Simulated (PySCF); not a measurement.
# Mg: excitation energies in aug-cc-pCVTZ

Aim: the excitation energy of magnesium from differences of total energies, at each level of theory, and how far each lands from the tabulated value where there is one.

Program: PySCF 2.14.0. Level of theory: unrestricted determinants in a Gaussian basis, no spin-orbit coupling in the energies. These are calculated values, not measurements, unless marked.

### 1 The system

| Quantity | Value |
| --- | --- |
| Element | magnesium (Z = 12) |
| Basis | aug-cc-pCVTZ (8s7p5d3f, 75 functions) |
| Hamiltonian | the non-relativistic Hamiltonian (point nucleus) |
| State 1 | Mg: [Ne] 3s1 3d1, high-spin 3D determinant (an excited configuration) |
| State 2 | Mg: [Ne] 3s1 3d1, 3s spin antiparallel (an excited configuration) |
| State 3 | Mg: [Ne] 3s1 3p1, high-spin 3P determinant (an excited configuration) |
| Needed too, but not shown | Mg [Ne] 3s2 (1S) |
| Methods | UHF, LDA, PBE, PBE0, r2SCAN, wB97X-V, r2SCANh, B2PLYP, PBEsol, MP2 |
| Core shells frozen in the correlated runs | valence: [Ne]; valence and next inner shell: 1s2; all electrons: nothing (for Mg) |

Outer shells as boxes (Hund's rule):

Mg [Ne] 3s1 3d1
```
[Ne] core
3s [↑ ]
3d [↑ ][  ][  ][  ][  ]
```

Mg [Ne] 3s1 3p1
```
[Ne] core
3s [↑ ]
3p [↑ ][  ][  ]
```

The runs were made by one driver on top of PySCF. The scripts below sum up each run's settings (the driver also hands on starting orbitals that pick excited configurations, and frozen orbitals as a list rather than a count), and the logs come from the driver's own runs. The driver starts from symmetry-adapted Hartree-Fock orbitals, holds the occupation by maximum overlap and uses a logarithmic radial grid for functionals, so a plain start would take other cycles.

The integrals over 75 functions and the set-up took 0.65 s of CPU time.

### 2 Mg [Ne] 3s1 3d1

UHF:

input.py

```python
from pyscf import gto, scf, dft, mp, cc
import basis_set_exchange as bse
mol = gto.M(atom="Mg 0 0 0", charge=0, spin=2, symmetry="D2h",
            basis=gto.basis.parse(bse.get_basis("aug-cc-pCVTZ", elements=["Mg"], fmt="nwchem")))
mf = scf.UHF(mol)
mf.irrep_nelec = {'Ag': (3, 2), 'B1g': (1, 0), 'B1u': (1, 1), 'B2u': (1, 1), 'B3u': (1, 1)}
mf.kernel()
```

What it wrote:

```text
damping factor = 0
level_shift factor = 0
DIIS = <class 'pyscf.scf.diis.CDIIS'>
diis_start_cycle = 1
diis_space = 10
diis_damp = 0
SCF conv_tol = 1e-09
SCF conv_tol_grad = None
number electrons alpha = 7  beta = 5
cycle= 1 E= -199.405026285926  delta_E= -2.54e-05  |g|= 0.00123  |ddm|= 0.0116
cycle= 2 E= -199.405028980457  delta_E= -2.69e-06  |g|= 0.000445  |ddm|= 0.00323
cycle= 3 E= -199.405029398517  delta_E= -4.18e-07  |g|= 4.62e-05  |ddm|= 0.00149
cycle= 4 E= -199.40502940415  delta_E= -5.63e-09  |g|= 7.05e-06  |ddm|= 0.000166
cycle= 5 E= -199.405029404313  delta_E= -1.64e-10  |g|= 7.07e-07  |ddm|= 3.54e-05
converged SCF energy = -199.405029404313  <S^2> = 2.0000639  2S+1 = 3.0000426
```

It used 5.1 s of CPU time after the integrals (shared host).

Orbital energies by shell (radii are means over both spins):

```
shell  electrons  mean orbital energy (eV)  spread (eV)  rms radius (bohr)
 1s α          1                   -1338.2            0              0.152
 1s β          1                   -1338.0            0              0.152
 2s α          1                   -106.41            0              0.756
 2s β          1                   -105.97            0              0.756
 2p α          3                   -65.933        0.020              0.771
 2p β          3                   -65.774        0.024              0.771
 3s α          1                    -9.884            0               3.17
 3d α          1                    -0.961            0               6.00
```

⟨S²⟩ = 2.000, ⟨L²⟩ = 6.00.

Spin-orbit constants on these orbitals (cm⁻¹; bare nucleus, screened nucleus, mean field): 3d 0.8837, 0.1473, 0.05482. To first order in LS coupling the lowest level has J = 1 and lies 1.02e-05 eV below the centre of the term.

LDA:

input.py, as changed from the run before:

```diff
@@ -4,3 +4,3 @@
             basis=gto.basis.parse(bse.get_basis("aug-cc-pCVTZ", elements=["Mg"], fmt="nwchem")))
-mf = scf.UHF(mol)
+mf = dft.UKS(mol, xc="LDA,VWN")
 mf.irrep_nelec = {'Ag': (3, 2), 'B1g': (1, 0), 'B1u': (1, 1), 'B2u': (1, 1), 'B3u': (1, 1)}
```

What it wrote:

```text
damping factor = 0
level_shift factor = 0
DIIS = <class 'pyscf.scf.diis.CDIIS'>
diis_start_cycle = 1
diis_space = 10
diis_damp = 0
SCF conv_tol = 1e-09
SCF conv_tol_grad = None
number electrons alpha = 7  beta = 5
XC functionals = LDA,VWN
    P. A. M. Dirac.,  Math. Proc. Cambridge Philos. Soc. 26, 376 (1930)
    F. Bloch.,  Z. Phys. 57, 545 (1929)
    S. H. Vosko, L. Wilk, and M. Nusair.,  Can. J. Phys. 58, 1200 (1980)
cycle= 1 E= -198.913824068022  delta_E= -0.0124  |g|= 0.0496  |ddm|= 0.842
cycle= 2 E= -198.913956368849  delta_E= -0.000132  |g|= 0.0354  |ddm|= 0.152
cycle= 3 E= -198.914099176956  delta_E= -0.000143  |g|= 0.000591  |ddm|= 0.056
cycle= 4 E= -198.914099222616  delta_E= -4.57e-08  |g|= 1.23e-05  |ddm|= 0.00116
cycle= 5 E= -198.914099222751  delta_E= -1.35e-10  |g|= 3.65e-06  |ddm|= 8.35e-05
converged SCF energy = -198.914099222751  <S^2> = 2.0000589  2S+1 = 3.0000393
```

CPU time 0.93 s on a shared host, the integrals not counted.

PBE:

input.py, as changed from the run before:

```diff
@@ -4,3 +4,3 @@
             basis=gto.basis.parse(bse.get_basis("aug-cc-pCVTZ", elements=["Mg"], fmt="nwchem")))
-mf = dft.UKS(mol, xc="LDA,VWN")
+mf = dft.UKS(mol, xc="PBE")
 mf.irrep_nelec = {'Ag': (3, 2), 'B1g': (1, 0), 'B1u': (1, 1), 'B2u': (1, 1), 'B3u': (1, 1)}
```

What it wrote:

```text
damping factor = 0
level_shift factor = 0
DIIS = <class 'pyscf.scf.diis.CDIIS'>
diis_start_cycle = 1
diis_space = 10
diis_damp = 0
SCF conv_tol = 1e-09
SCF conv_tol_grad = None
number electrons alpha = 7  beta = 5
XC functionals = PBE
    J. P. Perdew, K. Burke, and M. Ernzerhof.,  Phys. Rev. Lett. 77, 3865 (1996)
    J. P. Perdew, K. Burke, and M. Ernzerhof.,  Phys. Rev. Lett. 78, 1396 (1997)
    J. P. Perdew, K. Burke, and M. Ernzerhof.,  Phys. Rev. Lett. 77, 3865 (1996)
    J. P. Perdew, K. Burke, and M. Ernzerhof.,  Phys. Rev. Lett. 78, 1396 (1997)
cycle= 1 E= -199.73701013063  delta_E= -0.00648  |g|= 0.0248  |ddm|= 0.699
cycle= 2 E= -199.737058454371  delta_E= -4.83e-05  |g|= 0.0193  |ddm|=  0.1
cycle= 3 E= -199.737102452234  delta_E= -4.4e-05  |g|= 0.000586  |ddm|= 0.0301
cycle= 4 E= -199.737102510905  delta_E= -5.87e-08  |g|= 1.6e-05  |ddm|= 0.00122
cycle= 5 E= -199.737102511531  delta_E= -6.26e-10  |g|= 2.69e-06  |ddm|= 9.05e-05
converged SCF energy = -199.737102511531  <S^2> = 2.0000331  2S+1 = 3.000022
```

It used 1.6 s of CPU time after the integrals (shared host).

PBE0:

input.py, as changed from the run before:

```diff
@@ -4,3 +4,3 @@
             basis=gto.basis.parse(bse.get_basis("aug-cc-pCVTZ", elements=["Mg"], fmt="nwchem")))
-mf = dft.UKS(mol, xc="PBE")
+mf = dft.UKS(mol, xc="PBE0")
 mf.irrep_nelec = {'Ag': (3, 2), 'B1g': (1, 0), 'B1u': (1, 1), 'B2u': (1, 1), 'B3u': (1, 1)}
```

What it wrote:

```text
damping factor = 0
level_shift factor = 0
DIIS = <class 'pyscf.scf.diis.CDIIS'>
diis_start_cycle = 1
diis_space = 10
diis_damp = 0
SCF conv_tol = 1e-09
SCF conv_tol_grad = None
number electrons alpha = 7  beta = 5
XC functionals = PBE0
    C. Adamo and V. Barone.,  J. Chem. Phys. 110, 6158 (1999)
    M. Ernzerhof and G. E. Scuseria.,  J. Chem. Phys. 110, 5029 (1999)
cycle= 1 E= -199.750306849078  delta_E= -0.00331  |g|= 0.0123  |ddm|= 0.45
cycle= 2 E= -199.75032686124  delta_E= -2e-05  |g|= 0.00691  |ddm|= 0.0513
cycle= 3 E= -199.750332456186  delta_E= -5.59e-06  |g|= 0.000264  |ddm|= 0.0103
cycle= 4 E= -199.750332506079  delta_E= -4.99e-08  |g|= 4.51e-05  |ddm|= 0.00125
cycle= 5 E= -199.750332509873  delta_E= -3.79e-09  |g|= 6.95e-06  |ddm|= 0.000284
cycle= 6 E= -199.75033251003  delta_E= -1.57e-10  |g|= 3.32e-07  |ddm|= 7.57e-05
converged SCF energy = -199.75033251003  <S^2> = 2.0000309  2S+1 = 3.0000206
```

CPU time 2.2 s on a shared host, the integrals not counted.

r2SCAN:

input.py, as changed from the run before:

```diff
@@ -4,3 +4,3 @@
             basis=gto.basis.parse(bse.get_basis("aug-cc-pCVTZ", elements=["Mg"], fmt="nwchem")))
-mf = dft.UKS(mol, xc="PBE0")
+mf = dft.UKS(mol, xc="R2SCAN")
 mf.irrep_nelec = {'Ag': (3, 2), 'B1g': (1, 0), 'B1u': (1, 1), 'B2u': (1, 1), 'B3u': (1, 1)}
```

What it wrote:

```text
damping factor = 0
level_shift factor = 0
DIIS = <class 'pyscf.scf.diis.CDIIS'>
diis_start_cycle = 1
diis_space = 10
diis_damp = 0
SCF conv_tol = 1e-09
SCF conv_tol_grad = None
number electrons alpha = 7  beta = 5
XC functionals = R2SCAN
    J. W. Furness, A. D. Kaplan, J. Ning, J. P. Perdew, and J. Sun.,  J. Phys. Chem. Lett. 11, 8208-8215 (2020)
    J. W. Furness, A. D. Kaplan, J. Ning, J. P. Perdew, and J. Sun.,  J. Phys. Chem. Lett. 11, 9248-9248 (2020)
    J. W. Furness, A. D. Kaplan, J. Ning, J. P. Perdew, and J. Sun.,  J. Phys. Chem. Lett. 11, 8208-8215 (2020)
    J. W. Furness, A. D. Kaplan, J. Ning, J. P. Perdew, and J. Sun.,  J. Phys. Chem. Lett. 11, 9248-9248 (2020)
cycle= 1 E= -199.827611100005  delta_E= -0.00325  |g|= 0.0117  |ddm|= 0.343
cycle= 2 E= -199.827624990257  delta_E= -1.39e-05  |g|= 0.00743  |ddm|= 0.0414
cycle= 3 E= -199.827631529327  delta_E= -6.54e-06  |g|= 0.000164  |ddm|= 0.0115
cycle= 4 E= -199.827631551275  delta_E= -2.19e-08  |g|= 3.08e-05  |ddm|= 0.000654
cycle= 5 E= -199.827631552534  delta_E= -1.26e-09  |g|= 3.93e-06  |ddm|= 0.000198
cycle= 6 E= -199.827631552558  delta_E= -2.37e-11  |g|= 2.84e-07  |ddm|= 4.28e-05
converged SCF energy = -199.827631552558  <S^2> = 2.0000845  2S+1 = 3.0000563
```

It used 3.8 s of CPU time after the integrals (shared host).

wB97X-V:

input.py, as changed from the run before:

```diff
@@ -4,3 +4,3 @@
             basis=gto.basis.parse(bse.get_basis("aug-cc-pCVTZ", elements=["Mg"], fmt="nwchem")))
-mf = dft.UKS(mol, xc="R2SCAN")
+mf = dft.UKS(mol, xc="WB97X_V")
 mf.irrep_nelec = {'Ag': (3, 2), 'B1g': (1, 0), 'B1u': (1, 1), 'B2u': (1, 1), 'B3u': (1, 1)}
```

What it wrote:

```text
damping factor = 0
level_shift factor = 0
DIIS = <class 'pyscf.scf.diis.CDIIS'>
diis_start_cycle = 1
diis_space = 10
diis_damp = 0
SCF conv_tol = 1e-09
SCF conv_tol_grad = None
number electrons alpha = 7  beta = 5
XC functionals = WB97X_V
    N. Mardirossian and M. Head-Gordon.,  Phys. Chem. Chem. Phys. 16, 9904-9924 (2014)
NLC functional = WB97X_V
cycle= 1 E= -199.799506004851  delta_E= -0.00344  |g|= 0.0157  |ddm|= 0.426
cycle= 2 E= -199.799572454627  delta_E= -6.64e-05  |g|= 0.00589  |ddm|= 0.0729
cycle= 3 E= -199.799580068961  delta_E= -7.61e-06  |g|= 0.00121  |ddm|= 0.0124
cycle= 4 E= -199.799581460995  delta_E= -1.39e-06  |g|= 0.000199  |ddm|= 0.00572
cycle= 5 E= -199.79958163122  delta_E= -1.7e-07  |g|= 5.51e-05  |ddm|= 0.00185
cycle= 6 E= -199.799581644523  delta_E= -1.33e-08  |g|= 1.05e-05  |ddm|= 0.000752
cycle= 7 E= -199.799581644883  delta_E= -3.59e-10  |g|= 1.28e-06  |ddm|= 0.000116
converged SCF energy = -199.799581644883  <S^2> = 2.0000418  2S+1 = 3.0000278
```

It used 4.2 s of CPU time after the integrals (shared host).

r2SCANh:

input.py, as changed from the run before:

```diff
@@ -4,3 +4,3 @@
             basis=gto.basis.parse(bse.get_basis("aug-cc-pCVTZ", elements=["Mg"], fmt="nwchem")))
-mf = dft.UKS(mol, xc="WB97X_V")
+mf = dft.UKS(mol, xc="HYB_MGGA_XC_R2SCANH")
 mf.irrep_nelec = {'Ag': (3, 2), 'B1g': (1, 0), 'B1u': (1, 1), 'B2u': (1, 1), 'B3u': (1, 1)}
```

What it wrote:

```text
damping factor = 0
level_shift factor = 0
DIIS = <class 'pyscf.scf.diis.CDIIS'>
diis_start_cycle = 1
diis_space = 10
diis_damp = 0
SCF conv_tol = 1e-09
SCF conv_tol_grad = None
number electrons alpha = 7  beta = 5
XC functionals = HYB_MGGA_XC_R2SCANH
    M. Bursch, H. Neugebauer, S. Ehlert, and S. Grimme.,  J. Chem. Phys. 156, 134105 (2022)
cycle= 1 E= -199.824042769998  delta_E= -0.00264  |g|= 0.00915  |ddm|= 0.303
cycle= 2 E= -199.824053773389  delta_E= -1.1e-05  |g|= 0.00491  |ddm|= 0.0314
cycle= 3 E= -199.824056647171  delta_E= -2.87e-06  |g|= 0.000342  |ddm|= 0.00781
cycle= 4 E= -199.824056680892  delta_E= -3.37e-08  |g|= 3.17e-05  |ddm|= 0.000798
cycle= 5 E= -199.824056682376  delta_E= -1.48e-09  |g|= 4.24e-06  |ddm|= 0.000191
cycle= 6 E= -199.824056682413  delta_E= -3.7e-11  |g|= 3.45e-07  |ddm|= 4.64e-05
converged SCF energy = -199.824056682413  <S^2> = 2.0000751  2S+1 = 3.0000501
```

CPU time 5.7 s on a shared host, the integrals not counted.

B2PLYP:

input.py, as changed from the run before:

```diff
@@ -4,3 +4,3 @@
             basis=gto.basis.parse(bse.get_basis("aug-cc-pCVTZ", elements=["Mg"], fmt="nwchem")))
-mf = dft.UKS(mol, xc="HYB_MGGA_XC_R2SCANH")
+mf = dft.UKS(mol, xc="0.53*HF + 0.47*B88, 0.73*LYP")
 mf.irrep_nelec = {'Ag': (3, 2), 'B1g': (1, 0), 'B1u': (1, 1), 'B2u': (1, 1), 'B3u': (1, 1)}
```

What it wrote:

```text
damping factor = 0
level_shift factor = 0
DIIS = <class 'pyscf.scf.diis.CDIIS'>
diis_start_cycle = 1
diis_space = 10
diis_damp = 0
SCF conv_tol = 1e-09
SCF conv_tol_grad = None
number electrons alpha = 7  beta = 5
XC functionals = 0.53*HF + 0.47*B88, 0.73*LYP
    A. D. Becke.,  Phys. Rev. A 38, 3098 (1988)
    C. Lee, W. Yang, and R. G. Parr.,  Phys. Rev. B 37, 785 (1988)
    B. Miehlich, A. Savin, H. Stoll, and H. Preuss.,  Chem. Phys. Lett. 157, 200 (1989)
cycle= 1 E= -199.731559522768  delta_E= -0.00215  |g|= 0.00705  |ddm|= 0.384
cycle= 2 E= -199.731579622  delta_E= -2.01e-05  |g|= 0.000763  |ddm|= 0.0435
cycle= 3 E= -199.731580282362  delta_E= -6.6e-07  |g|= 0.000158  |ddm|= 0.00582
cycle= 4 E= -199.731580312397  delta_E= -3e-08  |g|= 6.23e-05  |ddm|= 0.000814
cycle= 5 E= -199.731580314581  delta_E= -2.18e-09  |g|= 9.63e-06  |ddm|= 0.000195
cycle= 6 E= -199.731580315004  delta_E= -4.23e-10  |g|= 1.55e-06  |ddm|= 0.000109
converged SCF energy = -199.731580315004  <S^2> = 2.000018  2S+1 = 3.000012
```

It used 2.4 s of CPU time after the integrals (shared host).

Script and log cover the SCF part. The PT2 part, added by the driver, -0.00486 hartree before scaling by 0.27, brings the total to -199.732892 hartree.

PBEsol:

input.py, as changed from the run before:

```diff
@@ -4,3 +4,3 @@
             basis=gto.basis.parse(bse.get_basis("aug-cc-pCVTZ", elements=["Mg"], fmt="nwchem")))
-mf = dft.UKS(mol, xc="0.53*HF + 0.47*B88, 0.73*LYP")
+mf = dft.UKS(mol, xc="PBEsol")
 mf.irrep_nelec = {'Ag': (3, 2), 'B1g': (1, 0), 'B1u': (1, 1), 'B2u': (1, 1), 'B3u': (1, 1)}
```

What it wrote:

```text
damping factor = 0
level_shift factor = 0
DIIS = <class 'pyscf.scf.diis.CDIIS'>
diis_start_cycle = 1
diis_space = 10
diis_damp = 0
SCF conv_tol = 1e-09
SCF conv_tol_grad = None
number electrons alpha = 7  beta = 5
XC functionals = PBEsol
    J. P. Perdew, A. Ruzsinszky, G. I. Csonka, O. A. Vydrov, G. E. Scuseria, L. A. Constantin, X. Zhou, and K. Burke.,  Phys. Rev. Lett. 100, 136406 (2008)
    J. P. Perdew, A. Ruzsinszky, G. I. Csonka, O. A. Vydrov, G. E. Scuseria, L. A. Constantin, X. Zhou, and K. Burke.,  Phys. Rev. Lett. 100, 136406 (2008)
cycle= 1 E= -199.300359671405  delta_E= -0.00734  |g|= 0.0406  |ddm|= 0.67
cycle= 2 E= -199.300466266834  delta_E= -0.000107  |g|= 0.0303  |ddm|= 0.14
cycle= 3 E= -199.300573007356  delta_E= -0.000107  |g|= 0.000466  |ddm|= 0.0475
cycle= 4 E= -199.300573045171  delta_E= -3.78e-08  |g|= 3.15e-05  |ddm|= 0.00112
cycle= 5 E= -199.300573045473  delta_E= -3.02e-10  |g|= 1.97e-06  |ddm|= 0.000114
converged SCF energy = -199.300573045473  <S^2> = 2.0000388  2S+1 = 3.0000258
```

CPU time 1.6 s on a shared host, the integrals not counted.

### 3 Mg [Ne] 3s1 3d1, continued

MP2 (valence):

input.py, as its differences from that of step 2:

```diff
@@ -4,4 +4,5 @@
             basis=gto.basis.parse(bse.get_basis("aug-cc-pCVTZ", elements=["Mg"], fmt="nwchem")))
-mf = dft.UKS(mol, xc="PBEsol")
+mf = scf.UHF(mol)
 mf.irrep_nelec = {'Ag': (3, 2), 'B1g': (1, 0), 'B1u': (1, 1), 'B2u': (1, 1), 'B3u': (1, 1)}
 mf.kernel()
+mp.UMP2(mf, frozen=5).kernel()
```

The driver printed no log here.

CPU time 0.15 s on a shared host, the integrals not counted.

With 2 electrons correlated, the MP2 correlation energy is -0.00371 hartree (-0.00371 same spin, 0.00000 opposite spin); the SCS form gives -0.00124. Largest pairs of shells: 3s-3d -0.0037, 3s-3s 0.0000, 3d-3d 0.0000.

MP2 (valence and next inner shell):

input.py, as changed from the run before:

```diff
@@ -7,2 +7,2 @@
 mf.kernel()
-mp.UMP2(mf, frozen=5).kernel()
+mp.UMP2(mf, frozen=1).kernel()
```

This step left no log, only its results.

It used 0.51 s of CPU time after the integrals (shared host).

With 10 electrons correlated, the MP2 correlation energy is -0.26595 hartree (-0.07304 same spin, -0.19291 opposite spin); the SCS form gives -0.25584. Largest pairs of shells: 2p-2p -0.1833, 2s-2p -0.0600, 2s-2s -0.0096, 2p-3s -0.0080, 3s-3d -0.0037.

MP2 (all electrons):

input.py, as changed from the run before:

```diff
@@ -7,2 +7,2 @@
 mf.kernel()
-mp.UMP2(mf, frozen=1).kernel()
+mp.UMP2(mf, frozen=0).kernel()
```

The driver printed no log here.

It used 0.52 s of CPU time after the integrals (shared host).

With 12 electrons correlated, the MP2 correlation energy is -0.30033 hartree (-0.08108 same spin, -0.21925 opposite spin); the SCS form gives -0.29013. Largest pairs of shells: 2p-2p -0.1833, 2s-2p -0.0600, 1s-1s -0.0166, 1s-2p -0.0148, 2s-2s -0.0096.

Radial density 4πr²ρ of Mg at UHF:

```
r (bohr)   density  spin density
 0.00188    0.0462         0.000
 0.00316     0.127         0.000
 0.00531     0.341         0.001
 0.00893     0.883         0.002
  0.0150      2.16         0.004
  0.0253      4.79         0.008
  0.0425      9.00         0.014
  0.0715      12.9         0.017
   0.120      12.1         0.007
   0.202      7.80        -0.001
   0.340      9.02         0.040
   0.572      10.8         0.046
   0.962      4.83        -0.001
    1.62     0.765         0.240
    2.72     0.440         0.433
    4.58     0.288         0.288
    7.70     0.119         0.119
    13.0  0.000105         0.000
```

(Continued in part 2 of 3.)
